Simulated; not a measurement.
**ZrH6Pb2: one candidate of a structure search**

Where does this trial cell of ZrH6Pb2 go when cell and atoms are let free?

Computed with an electronic-structure code (DFT PBE, scalar-relativistic, plane waves, PAW, unless a step's input says otherwise).

## Step 1: Starting point

It takes space group Fm-3m (No. 225, cubic). Conventional cell: a = 7.792 Å, b = 7.792 Å, c = 7.792 Å, α = 90.00°, β = 90.00°, γ = 90.00°. Around Zr (site symmetry m-3m) lie 6 H at 1.85 Å. H (site symmetry 4mm) has 1 Zr at 1.85 Å as nearest neighbours. Pb (site symmetry -43m) has 12 H at 2.76 Å as nearest neighbours.

As a file:

```cif
data_structure
_symmetry_space_group_name_H-M 'P 1'
_symmetry_Int_Tables_number 1
_cell_length_a 5.5100
_cell_length_b 5.5100
_cell_length_c 5.5100
_cell_angle_alpha 60.000
_cell_angle_beta 60.000
_cell_angle_gamma 60.000
_cell_volume 118.29
loop_
_atom_site_label
_atom_site_type_symbol
_atom_site_fract_x
_atom_site_fract_y
_atom_site_fract_z
_atom_site_occupancy
Zr1 Zr 0.00000 0.00000 0.00000 1
H1 H 0.76322 0.23678 0.23678 1
H2 H 0.23678 0.76322 0.23678 1
H3 H 0.23678 0.76322 0.76322 1
H4 H 0.76322 0.23678 0.76322 1
H5 H 0.23678 0.23678 0.76322 1
H6 H 0.76322 0.76322 0.23678 1
Pb1 Pb 0.25000 0.25000 0.25000 1
Pb2 Pb 0.75000 0.75000 0.75000 1
```

The cell is invented: species swapped into a database cell of Cs2WBr6 (Fm-3m, No. 225), with Pb on the Cs sites, Zr on the W sites and H on the Br sites. Its size is a rough estimate.

## Step 2: Probe: one point on a coarse mesh

File input.yaml:

```yaml
crystal:
  lattice:
    - [0.0, 3.89618867, 3.89618867]
    - [3.89618867, 0.0, 3.89618867]
    - [3.89618867, 3.89618867, 0.0]
  atoms:
    - { symbol: Zr, position: [0.0, 0.0, 0.0] }
    - { symbol: H, position: [0.76322, 0.23678, 0.23678] }
    - { symbol: H, position: [0.23678, 0.76322, 0.23678] }
    - { symbol: H, position: [0.23678, 0.76322, 0.76322] }
    - { symbol: H, position: [0.76322, 0.23678, 0.76322] }
    - { symbol: H, position: [0.23678, 0.23678, 0.76322] }
    - { symbol: H, position: [0.76322, 0.76322, 0.23678] }
    - { symbol: Pb, position: [0.25, 0.25, 0.25] }
    - { symbol: Pb, position: [0.75, 0.75, 0.75] }
basis:
  ecutwfc: 420
kpoints:
  mp_grid: { grid: [4, 4, 4] }
hamiltonian:
  xc: pbe
scf:
  occupations: { method: gaussian, width: 0.1 }
  lower_state_search: "off"
output:
  forces: true
  stress: true
  eigenvalues: true
```

Started as:

```console
dft run input.yaml --threads 1 --pin off --max-ram 2048MiB --backend cpu --events-out ev --progress --plain --runs-dir out
```

The program printed, shortened:

```text
Warning: RAYON_NUM_THREADS=1 ignored (pool sized by the plan → 1); use --threads N
[...]
Pseudopotentials: kind: paw
Pseudopotential: Zr, paw, valence charge 12, recommended cutoff 420 eV (normal), Zr.paw
Pseudopotential: H, paw, valence charge 1, recommended cutoff 420 eV (normal), H.paw
Pseudopotential: Pb, paw, valence charge 14, recommended cutoff 420 eV (normal), Pb.paw
Functional definition: PBE
[...]
Crystal: 9 atoms, lattice volume = 118.291 Å³
Basis set: ecut = 420 eV, 2277 PW (Γ), exchange–correlation on 80×80×80 points (8 copies of the dense FFT grid, shifted against one another)
Bands: 32, of which v1, the nominal top of the filled ones, is band 23 counted from 1 (22 counted from 0)
Symmetry: 48 space group operations
[...]
Entropy (-TS):   -0.022479 eV (-2.498 meV/atom)
Fermi energy:    7.758695 eV
[...]
--- Forces (eV/Å), atoms counted from 1 ---
  atom   1  Zr    -0.00000000     0.00000000    -0.00000000
  atom   2  H      1.44392420     0.00000000     0.00000000
  atom   3  H      0.00000000     1.44392420    -0.00000000
  atom   4  H     -1.44392420     0.00000000     0.00000000
  atom   5  H      0.00000000    -1.44392420    -0.00000000
  atom   6  H     -0.00000000    -0.00000000     1.44392420
  atom   7  H      0.00000000    -0.00000000    -1.44392420
  atom   8  Pb    -0.00000000     0.00000000     0.00000000
[...]
--- Stress (GPa, compression-positive) ---
        5.166516       0.000000       0.000000
        0.000000       5.166516      -0.000000
        0.000000       0.000000       5.166516
  P = ⅓ Tr σ = 5.1665 GPa (51.665 kbar)
--- Band table (eV; the first three rows and the last of 8) ---
[...]
```

It took 2.5 s on 1 thread of Intel Xeon Platinum 8259CL at 2.50GHz (Skylake/Cascade Lake), shared host; peak memory 0.44 GiB.

From the probe: pressure 5.2 GPa, largest force 1.44 eV/Å, gap on this mesh none (metal). A guess like this is first relaxed loosely on the coarse mesh.

## Step 3: Coarse relaxation

Changes to input.yaml since step 2:

```diff
@@ -28 +28,6 @@
   eigenvalues: true
+relax:
+  adjacent_minimum: "off"
+  f_tol: 0.04
+  max_steps: 70
+  cell: { stress_tol: 0.4 }
```

Started as:

```console
dft run input.yaml --threads 1 --pin off --max-ram 2048MiB --backend cpu --events-out ev --progress --plain --runs-dir out
```

The program printed:

```text
Warning: RAYON_NUM_THREADS=1 ignored (pool sized by the plan → 1); use --threads N
Engine: dft, x86_64-unknown-linux-gnu
[... 5 set-up lines as earlier in the session ...]
  parameter kappa = 0.804
  parameter beta = 0.06672455060314922
  exchange = pbe_x(kappa = kappa, mu = beta*pi^2/3)
  correlation = pbe_c(beta = beta)
Crystal: 9 atoms, lattice volume = 118.291 Å³
Basis set: ecut = 420 eV, 2277 PW (Γ), exchange–correlation on 80×80×80 points (8 copies of the dense FFT grid, shifted against one another)
Bands: 32, of which v1, the nominal top of the filled ones, is band 23 counted from 1 (22 counted from 0)
[... 1 set-up line as earlier in the session ...]
Space group: Fm-3m (ITA 225), of the structure as read, at distance tolerance 4.9e-5 Å
k-points: 8 of 64
Non-local potential: Zr, projectors of the file, l = 0: 3, l = 1: 2, l = 2: 2, l = 3: 2
Non-local potential: H, projectors of the file, l = 0: 2, l = 1: 1
Non-local potential: Pb, projectors of the file, l = 0: 2, l = 1: 2, l = 2: 2, l = 3: 2
PAW form: soft (Blöchl's): semilocal exchange-correlation on the pseudo side does not see the compensation charge
PAW one-centre angular grid: Zr, 590 points (default); XC on 64 Gauss nodes
PAW one-centre angular grid: H, 110 points (default); XC on 64 Gauss nodes
PAW one-centre angular grid: Pb, 590 points (default); XC on 64 Gauss nodes
Initial density: superposition of atomic densities (neutral atoms: chi_scale 0, normalization atom), corrected by the library's trained network
Initial wavefunctions: pseudopotential atomic-orbital guess
Functional: x = pbe(κ = 0.804, μ = 0.2195149727645171), c = pbe(β = 0.06672455060314922)
SCF iter   1: F=—  HF=-28089.287660 eV  |F-HF|=—  |Δ(HF+E_count)|=         —  Δρ=6.03e-3  dr2=3.39e-2  ethr=1.77e-3  ⟨swp⟩=6.6  Hψ=1195  notcnv=0  defer=1
preconditioner: auto → LDOS  [insulator: Δε(μ)=0.143 eV  Ē_g=14.329 eV  σ=0.100 eV  W_gap=0.61  n_scr=26 (ndim 8)  ℏωp=21.0 eV  f_vac=0.025  D(μ)=4.70/eV (n_scr^D=50)  ε∞_Penn≈3.2  β→1.0]
SCF iter   2: F=—  HF=-28089.281189 eV  |F-HF|=—  |Δ(HF+E_count)|=   6.47e-3  Δρ=1.19e-3  dr2=1.08e-3  ethr=7.38e-5  ⟨swp⟩=2.0  Hψ=383  notcnv=0  defer=7
SCF iter   3: F=—  HF=-28089.281702 eV  |F-HF|=—  |Δ(HF+E_count)|=   5.13e-4  Δρ=3.73e-4  dr2=2.28e-4  ethr=2.35e-6  ⟨swp⟩=2.0  Hψ=413  notcnv=0  defer=7
SCF iter   4: F=—  HF=-28089.281678 eV  |F-HF|=—  |Δ(HF+E_count)|=   2.38e-5  Δρ=1.93e-4  dr2=7.45e-5  ethr=4.96e-7  ⟨swp⟩=2.0  Hψ=389  notcnv=0  defer=7
SCF iter   5: F=—  HF=-28089.281669 eV  |F-HF|=—  |Δ(HF+E_count)|=   8.84e-6  Δρ=9.02e-5  dr2=1.59e-5  ethr=1.62e-7  ⟨swp⟩=2.9  Hψ=408  notcnv=0  defer=7
SCF iter   6: F=—  HF=-28089.281668 eV  |F-HF|=—  |Δ(HF+E_count)|=   1.55e-6  Δρ=2.32e-5  dr2=1.48e-6  ethr=3.47e-8  ⟨swp⟩=2.0  Hψ=282  notcnv=0  defer=7
SCF iter   7: F=-28089.281668 eV  HF=-28089.281668 eV  |F-HF|=1.15e-8  |Δ(HF+E_count)|=   2.41e-7  Δρ=3.18e-6  dr2=2.00e-8  ethr=2.17e-10  ⟨swp⟩=8.9  Hψ=1263  notcnv=0
SCF 1 converged in 7 iterations: F = -28089.281668 eV  dr2 = 2.00e-8
relax step   1: F+E_penalty+E_count = -28089.28166753 eV  Δ(F+E_penalty+E_count) = +0.000e0 eV  max|allowed force component| = 1.444e0 eV/Å  Δτ_max = 0.0000 Å  P = +5.167 GPa  Ω = 118.291 Å³  (7 SCF iters, dr2 threshold 1.00e-7 eV, accepted)
Crystal: 9 atoms, lattice volume = 119.946 Å³
Basis set: ecut = 420 eV, 2397 PW (Γ), exchange–correlation on 80×80×80 points (8 copies of the dense FFT grid, shifted against one another)
Initial density: handed on by an earlier stage of this run
Initial wavefunctions: those handed on with the density
iter 1 solved again at ethr=2.37e-3 eV; its pass at ethr=3.10e-3 eV (dr2=1.09e0 eV) is discarded
SCF iter   1: F=—  HF=-28090.035516 eV  |F-HF|=—  |Δ(HF+E_count)|=         —  Δρ=2.04e-2  dr2=1.08e0  ethr=2.37e-3  ⟨swp⟩=1.2  Hψ=1336  notcnv=0
preconditioner: auto → Resta (q_TF=auto, 2.326 Å⁻¹)  ε∞=3.1  [insulator: Δε(μ)=0.187 eV  Ē_g=14.306 eV  σ=0.100 eV  W_gap=0.69  n_scr=26 (ndim 8)  ℏωp=20.9 eV  f_vac=0.003  D(μ)=4.00/eV (n_scr^D=26)  ε∞_Penn≈3.1]
SCF iter   2: F=—  HF=-28089.797634 eV  |F-HF|=—  |Δ(HF+E_count)|=   2.38e-1  Δρ=7.73e-3  dr2=5.44e-2  ethr=2.34e-3  ⟨swp⟩=2.9  Hψ=393  notcnv=0
SCF iter   3: F=—  HF=-28089.789128 eV  |F-HF|=—  |Δ(HF+E_count)|=   8.51e-3  Δρ=3.35e-3  dr2=9.35e-3  ethr=1.18e-4  ⟨swp⟩=1.1  Hψ=322  notcnv=0
SCF iter   4: F=—  HF=-28089.787897 eV  |F-HF|=—  |Δ(HF+E_count)|=   1.23e-3  Δρ=2.95e-4  dr2=7.20e-5  ethr=2.03e-5  ⟨swp⟩=2.0  Hψ=420  notcnv=0
SCF iter   5: F=—  HF=-28089.787907 eV  |F-HF|=—  |Δ(HF+E_count)|=   9.91e-6  Δρ=4.72e-5  dr2=4.03e-6  ethr=1.56e-7  ⟨swp⟩=2.0  Hψ=429  notcnv=0
SCF iter   6: F=-28089.787908 eV  HF=-28089.787908 eV  |F-HF|=1.10e-7  |Δ(HF+E_count)|=   6.93e-7  Δρ=1.10e-5  dr2=1.14e-7  ethr=1.96e-9  ⟨swp⟩=8.6  Hψ=1308  notcnv=0
SCF 2 converged in 6 iterations: F = -28089.787908 eV  dr2 = 1.14e-7
relax step   2: F+E_penalty+E_count = -28089.78790763 eV  Δ(F+E_penalty+E_count) = -5.062e-1 eV  max|allowed force component| = 4.005e-1 eV/Å  Δτ_max = 0.1948 Å  P = -3.136 GPa  Ω = 119.946 Å³  energy of the carried Pulay correction = -1.284e-3 eV  (6 SCF iters, dr2 threshold 9.00e-7 eV, accepted)
Crystal: 9 atoms, lattice volume = 112.518 Å³
Basis set: ecut = 420 eV, 2133 PW (Γ), exchange–correlation on 80×80×80 points (8 copies of the dense FFT grid, shifted against one another)
iter 1 solved again at ethr=2.41e-4 eV; its pass at ethr=3.10e-3 eV (dr2=1.11e-1 eV) is discarded
SCF iter   1: F=—  HF=-28089.898778 eV  |F-HF|=—  |Δ(HF+E_count)|=         —  Δρ=6.03e-3  dr2=1.12e-1  ethr=2.41e-4  ⟨swp⟩=1.5  Hψ=1330  notcnv=0
preconditioner: auto → Kerker (q_TF=auto, 2.350 Å⁻¹)  [metal: Δε(μ)=0.074 eV  Ē_g=14.188 eV  σ=0.100 eV  W_gap=0.39  n_scr=26 (ndim 8)  ℏωp=21.6 eV  f_vac=0.002  D(μ)=5.53/eV (n_scr^D=58)]
SCF iter   2: F=—  HF=-28089.876404 eV  |F-HF|=—  |Δ(HF+E_count)|=   2.24e-2  Δρ=3.18e-3  dr2=2.93e-2  ethr=2.41e-4  ⟨swp⟩=1.2  Hψ=259  notcnv=0
preconditioner: auto → Resta (q_TF=auto, 2.350 Å⁻¹)  ε∞=3.3  [insulator: Δε(μ)=0.105 eV  Ē_g=14.252 eV  σ=0.100 eV  W_gap=0.51  n_scr=26 (ndim 8)  ℏωp=21.6 eV  f_vac=0.002  D(μ)=5.26/eV (n_scr^D=58)  ε∞_Penn≈3.3]
SCF iter   3: F=—  HF=-28089.868805 eV  |F-HF|=—  |Δ(HF+E_count)|=   7.60e-3  Δρ=4.86e-4  dr2=6.48e-4  ethr=6.36e-5  ⟨swp⟩=2.0  Hψ=300  notcnv=0
SCF iter   4: F=—  HF=-28089.868838 eV  |F-HF|=—  |Δ(HF+E_count)|=   3.28e-5  Δρ=1.71e-4  dr2=4.48e-5  ethr=1.41e-6  ⟨swp⟩=2.0  Hψ=325  notcnv=0
SCF iter   5: F=—  HF=-28089.868865 eV  |F-HF|=—  |Δ(HF+E_count)|=   2.67e-5  Δρ=4.38e-5  dr2=4.76e-6  ethr=9.73e-8  ⟨swp⟩=2.0  Hψ=391  notcnv=0
SCF iter   6: F=-28089.868868 eV  HF=-28089.868868 eV  |F-HF|=1.55e-7  |Δ(HF+E_count)|=   3.76e-6  Δρ=1.34e-5  dr2=1.91e-7  ethr=1.96e-9  ⟨swp⟩=7.4  Hψ=1166  notcnv=0
SCF 3 converged in 6 iterations: F = -28089.868868 eV  dr2 = 1.91e-7
relax step   3: F+E_penalty+E_count = -28089.86886849 eV  Δ(F+E_penalty+E_count) = -8.096e-2 eV  max|allowed force component| = 8.903e-2 eV/Å  Δτ_max = 0.0101 Å  P = +0.750 GPa  Ω = 112.518 Å³  energy of the carried Pulay correction = +4.622e-3 eV  (6 SCF iters, dr2 threshold 9.00e-7 eV, accepted)
Crystal: 9 atoms, lattice volume = 115.810 Å³
Basis set: ecut = 420 eV, 2229 PW (Γ), exchange–correlation on 80×80×80 points (8 copies of the dense FFT grid, shifted against one another)
iter 1 solved again at ethr=1.24e-5 eV; its pass at ethr=3.10e-3 eV (dr2=5.73e-3 eV) is discarded
SCF iter   1: F=—  HF=-28089.880906 eV  |F-HF|=—  |Δ(HF+E_count)|=         —  Δρ=2.53e-3  dr2=6.28e-3  ethr=1.24e-5  ⟨swp⟩=1.5  Hψ=1335  notcnv=0
preconditioner: auto → Resta (q_TF=auto, 2.339 Å⁻¹)  ε∞=3.2  [insulator: Δε(μ)=0.131 eV  Ē_g=14.265 eV  σ=0.100 eV  W_gap=0.59  n_scr=26 (ndim 8)  ℏωp=21.3 eV  f_vac=0.008  D(μ)=4.82/eV (n_scr^D=50)  ε∞_Penn≈3.2]
SCF iter   2: F=—  HF=-28089.879837 eV  |F-HF|=—  |Δ(HF+E_count)|=   1.07e-3  Δρ=1.21e-3  dr2=1.16e-3  ethr=1.24e-5  ⟨swp⟩=2.0  Hψ=295  notcnv=0
SCF iter   3: F=—  HF=-28089.879852 eV  |F-HF|=—  |Δ(HF+E_count)|=   1.52e-5  Δρ=2.32e-4  dr2=3.42e-5  ethr=2.53e-6  ⟨swp⟩=2.0  Hψ=304  notcnv=0
SCF iter   4: F=—  HF=-28089.879874 eV  |F-HF|=—  |Δ(HF+E_count)|=   2.14e-5  Δρ=4.18e-5  dr2=5.14e-6  ethr=7.43e-8  ⟨swp⟩=2.0  Hψ=316  notcnv=0
SCF iter   5: F=-28089.879876 eV  HF=-28089.879875 eV  |F-HF|=7.23e-7  |Δ(HF+E_count)|=   1.30e-6  Δρ=1.80e-5  dr2=6.24e-7  ethr=1.96e-9  ⟨swp⟩=6.8  Hψ=1175  notcnv=0
SCF 4 converged in 5 iterations: F = -28089.879876 eV  dr2 = 6.24e-7
relax step   4: F+E_penalty+E_count = -28089.87987588 eV  Δ(F+E_penalty+E_count) = -1.101e-2 eV  max|allowed force component| = 9.904e-3 eV/Å  Δτ_max = 0.0281 Å  P = -0.037 GPa  Ω = 115.810 Å³  energy of the carried Pulay correction = +1.958e-3 eV  (5 SCF iters, dr2 threshold 9.00e-7 eV, accepted)
Initial wavefunctions: pseudopotential atomic-orbital guess (no wavefunctions were taken with the density)
iter 1 solved again at ethr=3.55e-8 eV; its pass at ethr=3.10e-3 eV (dr2=1.63e-5 eV) is discarded
SCF iter   1: F=—  HF=-28089.878055 eV  |F-HF|=—  |Δ(HF+E_count)|=         —  Δρ=6.50e-5  dr2=1.29e-6  ethr=3.55e-8  ⟨swp⟩=3.5  Hψ=1889  notcnv=0
preconditioner: auto → Resta (q_TF=auto, 2.339 Å⁻¹)  ε∞=3.2  [insulator: Δε(μ)=0.139 eV  Ē_g=14.236 eV  σ=0.100 eV  W_gap=0.60  n_scr=26 (ndim 8)  ℏωp=21.3 eV  f_vac=0.007  D(μ)=4.75/eV (n_scr^D=50)  ε∞_Penn≈3.2]
SCF iter   2: F=—  HF=-28089.878059 eV  |F-HF|=—  |Δ(HF+E_count)|=   4.12e-6  Δρ=3.35e-5  dr2=4.04e-7  ethr=2.80e-9  ⟨swp⟩=2.0  Hψ=311  notcnv=0
SCF iter   3: F=—  HF=-28089.878060 eV  |F-HF|=—  |Δ(HF+E_count)|=   1.19e-6  Δρ=6.40e-6  dr2=5.96e-8  ethr=8.77e-10  ⟨swp⟩=2.0  Hψ=324  notcnv=0
SCF iter   4: F=—  HF=-28089.878060 eV  |F-HF|=—  |Δ(HF+E_count)|=   8.19e-8  Δρ=2.07e-6  dr2=6.71e-9  ethr=1.29e-10  ⟨swp⟩=2.0  Hψ=327  notcnv=0
SCF iter   5: F=-28089.878060 eV  HF=-28089.878060 eV  |F-HF|=3.71e-10  |Δ(HF+E_count)|=   1.19e-8  Δρ=6.21e-7  dr2=2.94e-10  ethr=1.25e-11  ⟨swp⟩=5.2  Hψ=917  notcnv=0
SCF 5 converged in 5 iterations: F = -28089.878060 eV  dr2 = 2.94e-10
relax step   5: F+E_penalty+E_count = -28089.87805999 eV  Δ(F+E_penalty+E_count) = +1.816e-3 eV  max|allowed force component| = 1.012e-2 eV/Å  Δτ_max = 0.0000 Å  P = -0.059 GPa  Ω = 115.810 Å³  stress off target by 5.88e-2 GPa  SCF on the basis re-selected at this cell (its energy is not comparable with the rows above)  (5 SCF iters)
basis re-selected at this cell: Δ(F+E_penalty+E_count) = +1.816e-3 eV, ΔP = -0.022 GPa vs the last step (what re-selecting the basis moved, of the pressure what is left beyond the Pulay correction that the steps carried, after the strain that the cell walked since its last selection, with what the two solves' SCF thresholds leave and, on support functions, any second-order correction that the steps lacked; it is no measure of the basis error at this ecutwfc). This SCF's stress stands 5.88e-2 GPa from its target on what of the cell is left free (relax.cell.stress_tol is 4.00e-1 GPa) and its largest allowed force component is 1.01e-2 eV/Å (relax.f_tol is 4.00e-2 eV/Å): within both
SCF converged after 5 iterations
Free energy (F): -28089.878060 eV
Harris-Foulkes:  -28089.878060 eV  (|F-HF|=3.71e-10)
Internal energy: -28089.854339 eV  (E = F + TS)
E sigma→0 (E₀):  -28089.866199 eV
Entropy (-TS):   -0.023721 eV (-2.636 meV/atom)
Fermi energy:    8.044933 eV
--- Per-component energies (eV) ---
  E_band       = -300.102717
  E_kinetic    = 986.610081
  E_local      = -3210.073236  (includes V_loc(G=0)·N_el)
  E_nonlocal   = 786.652448
  E_hartree    = 1205.285547
  E_xc         = -655.786401
  E_vxc        = -523.691077  (∫ρ·V_xc dr)
  E_paw        = -23766.206216  (= ΣΔE_a)
  E_vpaw       = -750.165689  (= ΣTr[D̂ρ^β])
  E_aug_tail   = -0.006664  (compensation charges beyond the density's cutoff)
  E_ewald      = -3436.329898
  E_smearing   = -0.023721  (= −TS)
  E_closure    = -0.000000  (closes the sum)
  Σ components = -28089.878060   (vs F -28089.878060, Δ=0.00e0)
--- Forces (eV/Å), atoms counted from 1 ---
  atom   1  Zr    -0.00000000    -0.00000000     0.00000000
  atom   2  H      0.01012288     0.00000000     0.00000000
  atom   3  H      0.00000000     0.01012288     0.00000000
  atom   4  H     -0.01012288    -0.00000000    -0.00000000
  atom   5  H     -0.00000000    -0.01012288    -0.00000000
  atom   6  H     -0.00000000     0.00000000     0.01012288
  atom   7  H      0.00000000    -0.00000000    -0.01012288
  atom   8  Pb     0.00000000    -0.00000000    -0.00000000
  atom   9  Pb     0.00000000     0.00000000    -0.00000000
  max |Σ_I F_I| component: 6.07e-18 eV/Å
--- Stress (GPa, compression-positive) ---
       -0.058798      -0.000000      -0.000000
       -0.000000      -0.058798       0.000000
       -0.000000       0.000000      -0.058798
  P = ⅓ Tr σ = -0.0588 GPa (-0.588 kbar)
--- Band table (eV; the first three rows and the last of 8) ---
  k-point 0: bands = ["-40.5778", "-18.6789", "-18.6789", "-18.6789", "-8.9198", "-8.9198", "-8.8751", "-8.8751", "-8.8751", "-8.8079", "-8.8079", "-8.8079", "-8.7521", "-8.7521", "-2.4115", "1.3199", "4.9448", "4.9448", "6.0350", "6.0350", "6.0350", "6.0533", "6.0533", "6.0533", "7.0409", "9.9652", "9.9652", "9.9652", "12.4795", "12.4795", "12.4795", "12.8783"]
  k-point 1: bands = ["-40.5778", "-18.6804", "-18.6789", "-18.6789", "-8.8948", "-8.8948", "-8.8701", "-8.8646", "-8.8646", "-8.8166", "-8.8166", "-8.8155", "-8.7764", "-8.7764", "-1.9603", "0.6451", "4.4891", "4.4891", "4.6898", "5.6928", "5.6928", "5.7117", "7.1361", "7.1361", "8.3568", "9.9851", "9.9851", "11.3553", "12.4410", "12.4410", "13.0369", "14.2061"]
  k-point 2: bands = ["-40.5777", "-18.6819", "-18.6790", "-18.6790", "-8.8478", "-8.8434", "-8.8434", "-8.8406", "-8.8381", "-8.8381", "-8.8354", "-8.8354", "-8.8328", "-8.8328", "-0.8875", "-0.6237", "4.1472", "4.1472", "4.3246", "4.8023", "5.7844", "5.7844", "7.6168", "7.6168", "10.2147", "10.2147", "10.2427", "12.2058", "12.2058", "12.5531", "13.1831", "14.7082"]
  k-point 7: bands = ["-40.5777", "-18.6807", "-18.6807", "-18.6794", "-8.8778", "-8.8778", "-8.8678", "-8.8604", "-8.8370", "-8.8370", "-8.8240", "-8.8190", "-8.7922", "-8.7922", "-0.3751", "-0.3751", "2.4219", "2.5537", "4.8221", "5.6100", "5.6100", "5.6347", "8.5484", "9.5608", "9.5608", "11.4692", "11.6300", "11.7373", "12.1132", "12.1132", "12.3272", "13.7850"]
--- Relaxed structure (4 steps of the walk, 4 accepted, 1 SCFs on fresh bases) ---
  F+E_penalty+E_count = -28089.87805999 eV   max|allowed force component| = 1.012e-2 eV/Å   (the final SCF, on the basis selected at the relaxed cell)
  cell:  # Å, volume = 115.8104 Å³
    - [4.331066227961251e-34, 3.868766016944562, 3.868766016944562]
    - [3.868766016944562, 4.0762976263164716e-34, 3.868766016944562]
    - [3.868766016944562, 3.868766016944562, -1.2738430082238977e-34]
  atoms:
    - { symbol: Zr, position: [-2.3251213565221465e-18, 3.957653372803593e-19, 4.947066716004553e-19] }
    - { symbol: H, position: [0.7431325567521848, 0.2568674432478152, 0.2568674432478152] }
    - { symbol: H, position: [0.2568674432478152, 0.7431325567521848, 0.2568674432478152] }
    - { symbol: H, position: [0.2568674432478152, 0.7431325567521848, 0.7431325567521849] }
    - { symbol: H, position: [0.7431325567521848, 0.2568674432478152, 0.7431325567521849] }
    - { symbol: H, position: [0.2568674432478152, 0.2568674432478152, 0.7431325567521848] }
    - { symbol: H, position: [0.7431325567521848, 0.7431325567521848, 0.2568674432478152] }
    - { symbol: Pb, position: [0.25, 0.25, 0.25] }
    - { symbol: Pb, position: [0.7499999999999999, 0.7499999999999999, 0.7499999999999999] }
```

It took 11 s on 1 thread of Intel Xeon Platinum 8259CL at 2.50GHz (Skylake/Cascade Lake), shared host; peak memory 0.46 GiB.

The steps of the relaxation:

| step | energy from step 1 (eV/cell) | largest force component (eV/Å) | pressure (GPa) | volume (Å³) |
| --- | --- | --- | --- | --- |
| 1 | 0.0000 | 1.4439 | 5.17 | 118.29 |
| 2 | -0.5062 | 0.4005 | -3.14 | 119.95 |
| 3 | -0.5872 | 0.0890 | 0.75 | 112.52 |
| 4 | -0.5982 | 0.0099 | -0.04 | 115.81 |
| 5 | -0.5964 | 0.0101 | -0.06 | 115.81 |

Step 1 is the start. Step 5 repeats the geometry before it on a plane-wave basis chosen anew for that cell, so its energy need not be comparable with the rows above.

Lengths and angles in the start's conventional setting:

|  | before | after | change |
| --- | --- | --- | --- |
| a (Å) | 7.792 | 7.738 | -0.7 % |
| b (Å) | 7.792 | 7.738 | -0.7 % |
| c (Å) | 7.792 | 7.738 | -0.7 % |
| volume (Å³/atom) | 13.14 | 12.87 | -2.1 % |
| shortest distance (Å) | 1.845 | 1.988 | +7.7 % |
| space group (0.01 Å) | Fm-3m | Fm-3m | same |

Forces and stress were held to the start's 48 operations: a distortion of lower symmetry was not tested.

[end of part 1 of 3]
